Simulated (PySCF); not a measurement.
**C4H8Si: runs on many settings**

Aim: see how C4H8Si (`C=C[SiH]1CC1`) answers to the choice of functional, basis, grid and SCF options.

Computed with PySCF 2.14.0, with density-fitted response routines of our own, on a single molecule in the gas phase. Atoms count from 0, in the outputs and in this text.

### 1 Starting geometry

13 atoms, charge 0, multiplicity 1; geometry from: GFN2-xTB.

Bonds of the start (Å): C0–C1 1.33, C1–Si2 1.87, Si2–C3 1.89, C3–C4 1.53, C4–Si2 1.89, C0–H5 1.08, C0–H6 1.08, C1–H7 1.08, Si2–H8 1.46, C3–H9 1.08, C3–H10 1.08, C4–H11 1.08, C4–H12 1.08.

### 2 Nuclear shieldings: PBE0/pcSseg-1

Job settings and geometry (Å):

```
{"job": {"kind": "nmr", "xc": "PBE0", "basis": "pcSseg-1"}, "charge": 0, "multiplicity": 1}
C      1.845974     0.334002     1.139325
C      1.646203    -0.407923     0.059250
Si     0.007900    -0.607871    -0.819231
C     -1.592652    -0.416624     0.159856
C     -1.265320     0.781671    -0.739872
H      2.811373     0.417720     1.614685
H      1.047062     0.892719     1.598787
H      2.486534    -0.948028    -0.359554
H      0.010416    -1.482672    -1.982217
H     -1.558391    -0.230907     1.223994
H     -2.470075    -0.984401    -0.114029
H     -1.939965     0.946157    -1.567709
H     -1.033447     1.706642    -0.231012
```

With the program's defaults for keys left out, this is: GIAO PBE0/pcSseg-1 NMR shielding, non-relativistic, gas phase.

Command:

```console
$ OMP_NUM_THREADS=1 python probes_run.py task.json out
```

This one command runs all jobs of the session in turn.

Output:

```text
coarse grid: 10928 points
cycle   1  E = -446.2319969819  dE =  4.436e-01  |g| = 4.492e-01  |ddm| = 3.197e+00
cycle   2  E = -446.1924361524  dE =  3.956e-02  |g| = 5.837e-01  |ddm| = 9.728e-01
cycle   3  E = -446.2868437817  dE = -9.441e-02  |g| = 6.258e-02  |ddm| = 6.358e-01
cycle   4  E = -446.2878306277  dE = -9.868e-04  |g| = 2.531e-02  |ddm| = 8.864e-02
cycle   5  E = -446.2879987665  dE = -1.681e-04  |g| = 6.720e-03  |ddm| = 2.448e-02
cycle   6  E = -446.2880079156  dE = -9.149e-06  |g| = 2.866e-03  |ddm| = 6.522e-03
final grid: 99736 points
cycle   7  E = -446.3185948924  dE = -2.024e-05  |g| = 8.253e-03  |ddm| = 2.165e-02
cycle   8  E = -446.3185750679  dE =  1.982e-05  |g| = 1.196e-02  |ddm| = 1.619e-02
cycle   9  E = -446.3186127229  dE = -3.766e-05  |g| = 1.368e-03  |ddm| = 9.712e-03
cycle  10  E = -446.3186131763  dE = -4.533e-07  |g| = 2.737e-04  |ddm| = 1.083e-03
cycle  11  E = -446.3186131952  dE = -1.899e-08  |g| = 9.754e-05  |ddm| = 3.992e-04
cycle  12  E = -446.3186131979  dE = -2.669e-09  |g| = 2.304e-05  |ddm| = 1.174e-04
cycle  13  E = -446.3186131981  dE = -1.388e-10  |g| = 4.572e-06  |ddm| = 2.744e-05
converged SCF energy = -446.3186131981

GIAO shielding tensors (ppm)
atom      isotropic    diamagn.    paramagn.     s11        s22        s33       span
  0 C       46.786     254.384    -207.597    -80.675     50.275    170.759    251.435
  1 C       49.644     260.741    -211.097    -66.067     40.743    174.255    240.323
  2 Si     484.343     882.649    -398.306    360.786    367.753    724.491    363.705
  3 C      187.058     255.452     -68.394    169.558    180.146    211.470     41.912
  4 C      186.799     255.447     -68.649    169.215    180.161    211.020     41.804
  5 H       25.387      28.716      -3.330     22.303     24.519     29.338      7.035
  6 H       25.843      33.258      -7.415     22.099     24.276     31.154      9.055
  7 H       25.303      30.084      -4.780     24.033     24.594     27.283      3.250
  8 H       28.527      29.587      -1.060     22.939     26.312     36.329     13.390
  9 H       31.011      32.696      -1.684     26.051     27.855     39.128     13.076
 10 H       31.070      30.855       0.215     25.576     26.852     40.781     15.205
 11 H       31.074      30.836       0.238     25.593     26.845     40.783     15.190
 12 H       30.983      32.654      -1.670     26.023     27.840     39.088     13.065
```

It took 18 s on 1 thread of Intel Xeon Platinum 8488C, shared host; peak memory 0.63 GiB.

Shifts follow as δ = σ(reference) − σ, with reference shieldings (ppm) from runs at the same level and on the same kind of geometry: ¹H TMS 31.72, ¹³C TMS 186.9, ²⁹Si TMS 349.2. The references are single molecules in the gas phase. Atoms listed in one row are averaged.

| atoms | environment | σ (ppm) | δ (ppm) | δ scaled to CDCl3 |
| --- | --- | --- | --- | --- |
| C0 | terminal =CH2 carbon | 46.8 | 140.1 | 134.9 |
| C1 | alkene CH | 49.6 | 137.3 | 132.1 |
| C3, C4 | three-membered-ring carbon | 186.9 | 0.0 | -1.9 |
| H7 | hydrogen on an alkene CH | 25.30 | 6.41 | 6.15 |
| H5 | hydrogen on a terminal =CH2 carbon | 25.39 | 6.33 | 6.07 |
| H6 | hydrogen on a terminal =CH2 carbon | 25.84 | 5.87 | 5.64 |
| H8 | hydrogen on a silicon bonded to 3 C, in a 3-membered ring | 28.53 | 3.19 | – |
| H9, H12 | hydrogen on a three-membered-ring carbon | 31.00 | 0.72 | 0.78 |
| H10, H11 | hydrogen on a three-membered-ring carbon | 31.07 | 0.65 | 0.71 |
| Si2 | silicon bonded to 3 C, H, in a 3-membered ring | 484.3 | -135.2 | – |

The scaled column applies a straight-line fit of computed shieldings to shifts measured in CDCl3 (root-mean-square error 0.16 ppm for H, 1.9 ppm for C).

Charges from the same density, by scheme (e):

| atoms | Mulliken | IAO | Hirshfeld | ESP fit |
| --- | --- | --- | --- | --- |
| C0 | -0.14 | -0.27 | -0.08 | -0.52 |
| C1 | -0.49 | -0.42 | -0.14 | -0.06 |
| Si2 | 0.69 | 0.78 | 0.32 | 0.07 |
| C3, C4 | -0.47 | -0.52 | -0.17 | -0.35 |

Mayer bond orders: C0–C1 1.99, C1–Si2 0.91, Si2–C3 0.95, C3–C4 0.90, C4–Si2 0.95.

Ring of atoms Si2, C3, C4: NICS(0) -26.0, NICS(1) -7.4, NICS(1)zz -16.2 ppm (means of both faces). The ring holds saturated atoms, so no π current runs round it: these values come from its σ bonds, any local π bonds and neighbouring rings, and say nothing of aromaticity.

In rings of three or four atoms NICS is ruled by the nearby σ bonds, so it says little on aromaticity.

Orbitals, density, ELF and potential are computed afterwards from the orbital file.

Frontier orbitals at PBE0/pcSseg-1, with the share of their density that lies nearest to each atom:

| orbital | energy (eV) | lies on |
| --- | --- | --- |
| HOMO | -6.49 | Si2 24 %; C3, C4 about 20 % each; C0 9 % |
| LUMO | -0.73 | C0, C1 about 25 % each; Si2 12 %; H5, H6, H7 about 7 % each |

ELF in a plane through or near 7 of the atoms.

Ten even steps from ' ' (0.00) to '@' (1.00):
```
                                                        
                                                        
                            ..::::                      
                        ..%%@@@@@@@@--                  
                ..      ::@@@@@@@@@@##                  
            ==@@@@%%..  ::@@@@@@@@@@**                  
            %%@@@@@@++..::**%%@@@@%%..                  
            ++@@@@@@####**..**--....                    
              ::**..##%%%%--%%++..::                    
        ..::::::****--##%%..  ..++++--..                
      ::@@@@@@%%..--**::......--**%%%%--                
      ==@@@@@@@@--::##--      ..++%%##==..              
      ..%%@@@@####@@@@@@--      ..::::..                
          --::..++@@@@@@++                              
                --@@@@@@..                              
                    ..                                  
                                                        
                                                        
                                                        
                                                        
```
The map spans 11.6 Å across and 10.0 Å up, centred on the molecule. Atoms in the plane (x, y in Å): C0 (-2.1, -0.6), C1 (-1.6, 0.7), Si2 (0.3, 1.0), H5 (-3.2, -0.7), H6 (-1.5, -1.5), H7 (-2.2, 1.5), H8 (0.7, 2.4).

On the surface of density 0.002 e/bohr³ the electrostatic potential runs from -0.66 V near C4 to 0.83 V near H6.

### 3 Ultraviolet spectrum: PBE0/def2-SVPD

Same as in step 2 but for these lines:

```diff
@@ -1,2 +1,2 @@
-{"job": {"kind": "nmr", "xc": "PBE0", "basis": "pcSseg-1"}, "charge": 0, "multiplicity": 1}
+{"job": {"kind": "uv", "xc": "PBE0", "basis": "def2-SVPD", "nstates": 6, "ntriplets": 2}, "charge": 0, "multiplicity": 1}
 C      1.845974     0.334002     1.139325
```

Level: TDDFT PBE0/def2-SVPD, vertical, gas phase, core orbitals frozen in the response.

Output:

```text
coarse grid: 10928 points
cycle   1  E = -446.0407632002  dE =  4.029e-01  |g| = 4.281e-01  |ddm| = 4.864e+00
cycle   2  E = -446.0014297579  dE =  3.933e-02  |g| = 5.616e-01  |ddm| = 1.336e+00
cycle   3  E = -446.0924595117  dE = -9.103e-02  |g| = 5.970e-02  |ddm| = 7.252e-01
cycle   4  E = -446.0933633973  dE = -9.039e-04  |g| = 2.664e-02  |ddm| = 1.127e-01
cycle   5  E = -446.0935580269  dE = -1.946e-04  |g| = 6.848e-03  |ddm| = 3.536e-02
cycle   6  E = -446.0935685515  dE = -1.052e-05  |g| = 2.648e-03  |ddm| = 1.020e-02
cycle   7  E = -446.0935705113  dE = -1.960e-06  |g| = 3.785e-04  |ddm| = 3.898e-03
final grid: 99736 points
cycle   8  E = -446.1542379481  dE = -2.469e-05  |g| = 6.856e-03  |ddm| = 9.320e-02
cycle   9  E = -446.1542304190  dE =  7.529e-06  |g| = 8.586e-03  |ddm| = 1.831e-02
cycle  10  E = -446.1542507408  dE = -2.032e-05  |g| = 8.658e-04  |ddm| = 1.064e-02
cycle  11  E = -446.1542509758  dE = -2.350e-07  |g| = 1.959e-04  |ddm| = 1.382e-03
cycle  12  E = -446.1542509850  dE = -9.188e-09  |g| = 6.737e-05  |ddm| = 3.232e-04
cycle  13  E = -446.1542509860  dE = -9.895e-10  |g| = 2.851e-05  |ddm| = 1.072e-04
converged SCF energy = -446.1542509860

Static polarisability (au): isotropic 75.455, principal 59.705 76.285 90.375

Singlet excitations
state   eV       nm        f      main configurations
  1   4.9538    250.3   0.17359   H->L 0.97
  2   6.1055    203.1   0.00668   H->L+1 0.90
  3   6.2067    199.8   0.00236   H-1->L 0.80
  4   6.3789    194.4   0.00775   H->L+2 0.90
  5   6.6631    186.1   0.05705   H->L+3 0.86, H-2->L 0.12
  6   6.7686    183.2   0.00016   H->L+4 0.89

Triplet excitations (Tamm-Dancoff, eV): 3.5859 4.7771
```

Run time: 23 s. Hardware: 1 thread of Intel Xeon Platinum 8488C, shared host; peak memory 0.72 GiB.

The orbitals next to the gap, with their largest atomic shares:

| orbital | eV | atoms |
| --- | --- | --- |
| HOMO−3 | -9.23 | Si2 23 %, C1 22 %, H8 16 % |
| HOMO−2 | -8.51 | C1 39 %, C0 33 %, Si2 10 % |
| HOMO−1 | -8.30 | C3 30 %, C4 30 %, Si2 12 % |
| HOMO | -6.47 | Si2 24 %, C3 23 %, C4 23 % |
| LUMO | -0.80 | C0 30 %, C1 29 %, Si2 16 % |
| LUMO+1 | 0.83 | C0 17 %, Si2 15 %, C3 11 % |
| LUMO+2 | 1.07 | Si2 29 %, H8 15 %, H7 15 % |

With each of the 6 states as a Gaussian band of 0.4 eV half-width at 1/e, the curve within the window shown has maxima at 250 nm (ε 7,000), 187 nm (ε 2,600) L/(mol cm). Beyond the last state computed it falls off for lack of states. The curve at chosen wavelengths:

```
 nm  ε (L/mol/cm)
175           848
179          1641
184          2456
188          2568
192          2220
197          1539
201          1055
206           625
210           412
214           320
219           440
223           814
227          1511
232          2843
236          4146
240          5426
245          6615
249          7015
253          6867
258          6041
262          5067
267          3748
271          2776
275          1962
280          1197
284           773
```

Leading natural transition orbitals of singlet state 1: the hole lies on Si2 27 %; C3, C4 about 21 % each; the particle on C0, C1 about 25 % each; Si2 9 %; H5, H6, H7 about 9 % each.

Ground-state properties from the same run:

| property | computed |
| --- | --- |
| dipole moment (D) | 0.55 |
| polarisability (Å³) | 11.18 |
| HOMO–LUMO gap (eV) | 5.67 |
| −ε(HOMO) (eV) | 6.47 |

### 4 Shielding tensors: LDA/pcSseg-1

Same as in step 3 but for these lines:

```diff
@@ -1,2 +1,2 @@
-{"job": {"kind": "uv", "xc": "PBE0", "basis": "def2-SVPD", "nstates": 6, "ntriplets": 2}, "charge": 0, "multiplicity": 1}
+{"job": {"kind": "nmr", "xc": "LDA", "basis": "pcSseg-1", "pop": false, "grid": 3}, "charge": 0, "multiplicity": 1}
 C      1.845974     0.334002     1.139325
```

Level: GIAO LDA/pcSseg-1 NMR shielding, non-relativistic, gas phase.

Output:

```text
coarse grid: 10928 points
cycle   1  E = -443.8251000922  dE =  3.529e-01  |g| = 6.846e-01  |ddm| = 3.275e+00
cycle   2  E = -443.4810733069  dE =  3.440e-01  |g| = 1.254e+00  |ddm| = 1.995e+00
cycle   3  E = -443.9426349447  dE = -4.616e-01  |g| = 1.877e-01  |ddm| = 1.660e+00
cycle   4  E = -443.9535416957  dE = -1.091e-02  |g| = 5.832e-02  |ddm| = 2.879e-01
cycle   5  E = -443.9544514686  dE = -9.098e-04  |g| = 1.389e-02  |ddm| = 7.251e-02
cycle   6  E = -443.9545169553  dE = -6.549e-05  |g| = 3.276e-03  |ddm| = 2.525e-02
cycle   7  E = -443.9545191690  dE = -2.214e-06  |g| = 1.303e-03  |ddm| = 4.038e-03
final grid: 154120 points
cycle   8  E = -443.9994074044  dE = -2.876e-05  |g| = 5.175e-03  |ddm| = 2.021e-02
cycle   9  E = -443.9993831688  dE =  2.424e-05  |g| = 1.078e-02  |ddm| = 1.189e-02
cycle  10  E = -443.9994130382  dE = -2.987e-05  |g| = 2.183e-03  |ddm| = 9.088e-03
cycle  11  E = -443.9994144469  dE = -1.409e-06  |g| = 2.398e-04  |ddm| = 2.193e-03
cycle  12  E = -443.9994144605  dE = -1.357e-08  |g| = 1.158e-04  |ddm| = 4.359e-04
cycle  13  E = -443.9994144643  dE = -3.841e-09  |g| = 3.644e-05  |ddm| = 1.737e-04
cycle  14  E = -443.9994144647  dE = -3.527e-10  |g| = 1.152e-05  |ddm| = 4.825e-05
converged SCF energy = -443.9994144647

GIAO shielding tensors (ppm)
atom      isotropic    diamagn.    paramagn.     s11        s22        s33       span
  0 C       40.708     254.926    -214.217    -81.818     35.021    168.923    250.741
  1 C       37.703     259.370    -221.667    -74.978     20.149    167.938    242.916
  2 Si     458.829     883.972    -425.144    326.583    337.850    712.053    385.470
  3 C      180.951     255.419     -74.467    163.764    174.901    204.189     40.426
  4 C      180.671     255.417     -74.746    163.315    174.980    203.719     40.404
  5 H       24.930      28.333      -3.403     22.109     24.226     28.456      6.347
  6 H       25.321      33.015      -7.694     21.603     23.924     30.435      8.832
  7 H       24.590      29.336      -4.747     22.809     24.087     26.873      4.064
  8 H       27.854      29.067      -1.213     22.172     25.646     35.744     13.573
  9 H       30.424      32.225      -1.801     25.611     27.364     38.298     12.687
 10 H       30.501      30.301       0.200     25.106     26.316     40.079     14.973
 11 H       30.505      30.282       0.222     25.123     26.309     40.082     14.959
 12 H       30.396      32.184      -1.788     25.581     27.351     38.255     12.674
```

It took 22 s on 1 thread of Intel Xeon Platinum 8488C, shared host; peak memory 0.58 GiB.

This run: δ C1 145.6, C0 142.6, C3 2.5, Si2 -144.6, H7 6.69, H5 6.34 ppm (means over like atoms).

### 5 Spin-spin couplings: PBE0/def2-SVP

Same as in step 4 but for these lines:

```diff
@@ -1,2 +1,2 @@
-{"job": {"kind": "nmr", "xc": "LDA", "basis": "pcSseg-1", "pop": false, "grid": 3}, "charge": 0, "multiplicity": 1}
+{"job": {"kind": "j", "xc": "PBE0", "basis": "def2-SVP", "scf": {"conv": 0.01, "max_cycle": 74}}, "charge": 0, "multiplicity": 1}
 C      1.845974     0.334002     1.139325
```

Method: PBE0/def2-SVP indirect spin-spin coupling, non-relativistic, gas phase.

Output:

```text
final grid: 99736 points
cycle   1  E = -446.0949437556  dE =  4.081e-01  |g| = 4.120e-01  |ddm| = 3.604e+00
cycle   2  E = -446.0635699904  dE =  3.137e-02  |g| = 5.245e-01  |ddm| = 1.043e+00
cycle   3  E = -446.1433506996  dE = -7.978e-02  |g| = 5.755e-02  |ddm| = 6.396e-01
cycle   4  E = -446.1441986400  dE = -8.479e-04  |g| = 2.478e-02  |ddm| = 9.138e-02
converged SCF energy = -446.1441986400

Indirect spin-spin couplings (Hz)
  i      j    bonds     total        FC       PSO       DSO        SD
  0 C    1 C    1    179.989   189.016    -9.165     0.138         -
  0 C    2 Si   2      7.947     7.767    -0.247     0.025     0.401
  0 C    3 C    3      5.725     5.695     0.040    -0.010         -
  0 C    4 C    3      5.719     5.687     0.042    -0.010         -
  0 C    5 H    1    222.936   222.433    -0.088     0.591         -
  0 C    6 H    1    213.785   213.188    -0.055     0.652         -
  0 C    7 H    2    -13.731   -11.751    -1.461    -0.519         -
  0 C    8 H    3      5.447     5.775     0.128    -0.456         -
  0 C    9 H    4     -0.168    -0.164    -0.120     0.116         -
  0 C   10 H    4      0.383     0.509     0.161    -0.287         -
  0 C   11 H    4      0.369     0.496     0.162    -0.288         -
  0 C   12 H    4     -0.156    -0.151    -0.116     0.111         -
  1 C    2 Si   1   -109.013  -109.794     2.011    -0.101    -1.129
  1 C    3 C    2     -2.639    -2.543    -0.061    -0.035         -
  1 C    4 C    2     -2.611    -2.514    -0.061    -0.036         -
  1 C    5 H    2     -8.992    -7.155    -1.279    -0.558         -
  1 C    6 H    2     -7.902    -6.057    -1.362    -0.483         -
  1 C    7 H    1    209.488   208.579     0.094     0.815         -
  1 C    8 H    2     19.286    19.644    -0.096    -0.262         -
  1 C    9 H    3      1.713     1.804    -0.071    -0.020         -
  1 C   10 H    3      0.395     0.624     0.137    -0.365         -
  1 C   11 H    3      0.435     0.664     0.137    -0.366         -
  1 C   12 H    3      1.694     1.784    -0.067    -0.023         -
  2 Si   3 C    1    -41.389   -43.198     1.158    -0.081     0.732
  2 Si   4 C    1    -41.723   -43.538     1.156    -0.081     0.740
  2 Si   5 H    3    -17.381   -17.475    -0.218     0.293     0.019
  2 Si   6 H    3    -11.319   -11.176    -0.156    -0.011     0.024
  2 Si   7 H    2     -4.753    -5.086     0.232     0.142    -0.041
  2 Si   8 H    1   -230.401  -230.382     0.400    -0.280    -0.140
  2 Si   9 H    2      3.921     3.752    -0.204     0.198     0.175
  2 Si  10 H    2      4.142     3.928    -0.158     0.209     0.163
  2 Si  11 H    2      4.201     3.981    -0.158     0.207     0.171
  2 Si  12 H    2      3.951     3.785    -0.203     0.200     0.170
  3 C    4 C    1     34.915    35.297    -0.577     0.195         -
  3 C    5 H    4     -2.140    -2.065     0.175    -0.250         -
  3 C    6 H    4     -1.656    -1.739    -0.099     0.182         -
  3 C    7 H    3      2.198     2.426     0.157    -0.385         -
  3 C    8 H    2      1.541     1.720     0.182    -0.360         -
  3 C    9 H    1    195.327   193.744     0.763     0.820         -
  3 C   10 H    1    197.003   195.443     0.765     0.796         -
  3 C   11 H    2     -6.187    -6.264     0.331    -0.254         -
  3 C   12 H    2     -5.650    -5.731     0.323    -0.242         -
  4 C    5 H    4     -2.139    -2.064     0.175    -0.250         -
  4 C    6 H    4     -1.644    -1.725    -0.097     0.178         -
  4 C    7 H    3      2.173     2.402     0.156    -0.384         -
  4 C    8 H    2      1.716     1.894     0.182    -0.361         -
  4 C    9 H    2     -5.644    -5.726     0.321    -0.240         -
  4 C   10 H    2     -6.230    -6.305     0.330    -0.254         -
  4 C   11 H    1    196.693   195.131     0.766     0.795         -
  4 C   12 H    1    195.613   194.038     0.757     0.818         -
  5 H    6 H    2     -3.365    -2.670     2.692    -3.387         -
  5 H    7 H    3     11.706    12.206     0.163    -0.663         -
  5 H    8 H    4      1.555     2.303     0.698    -1.446         -
  5 H   10 H    5     -0.690    -0.224     0.764    -1.229         -
  5 H   11 H    5     -0.686    -0.219     0.764    -1.231         -
  6 H    7 H    3     13.996    15.553     1.692    -3.249         -
  6 H    8 H    4     -0.615     0.541     0.591    -1.747         -
  6 H    9 H    5      0.697     0.061    -1.095     1.732         -
  6 H   10 H    5     -0.492    -0.171     0.535    -0.855         -
  6 H   11 H    5     -0.487    -0.163     0.538    -0.862         -
  6 H   12 H    5      0.695     0.075    -1.064     1.683         -
  7 H    8 H    3     -0.426    -0.367     0.096    -0.155         -
  7 H    9 H    4     -0.521     0.044     0.678    -1.243         -
  7 H   10 H    4     -0.499     0.192     0.755    -1.446         -
  7 H   11 H    4     -0.501     0.189     0.753    -1.444         -
  7 H   12 H    4     -0.510     0.053     0.676    -1.238         -
  8 H    9 H    3     -0.660     0.663     1.004    -2.327         -
  8 H   10 H    3      1.732     1.966     0.229    -0.463         -
  8 H   11 H    3      1.696     1.928     0.227    -0.458         -
  8 H   12 H    3     -0.666     0.655     1.005    -2.326         -
  9 H   10 H    2    -11.889   -11.539     2.322    -2.672         -
  9 H   11 H    3      5.372     6.115     1.708    -2.450         -
  9 H   12 H    3     10.143     9.919     0.272    -0.047         -
 10 H   11 H    3     10.553    10.365     0.318    -0.130         -
 10 H   12 H    3      5.267     6.009     1.703    -2.444         -
 11 H   12 H    2    -11.936   -11.588     2.319    -2.667         -
```

Wall time 15 s (1 thread of Intel Xeon Platinum 8488C, shared host); peak memory 0.58 GiB.

It converged, yet the result is unsound: the SCF threshold of 0.01 Eh is far too loose. Its HOMO lies at -6.40 eV, against -6.49 eV in step 2 (PBE0/pcSseg-1), a different level, so the two don't compare directly.

(Continued in part 2 of 2.)
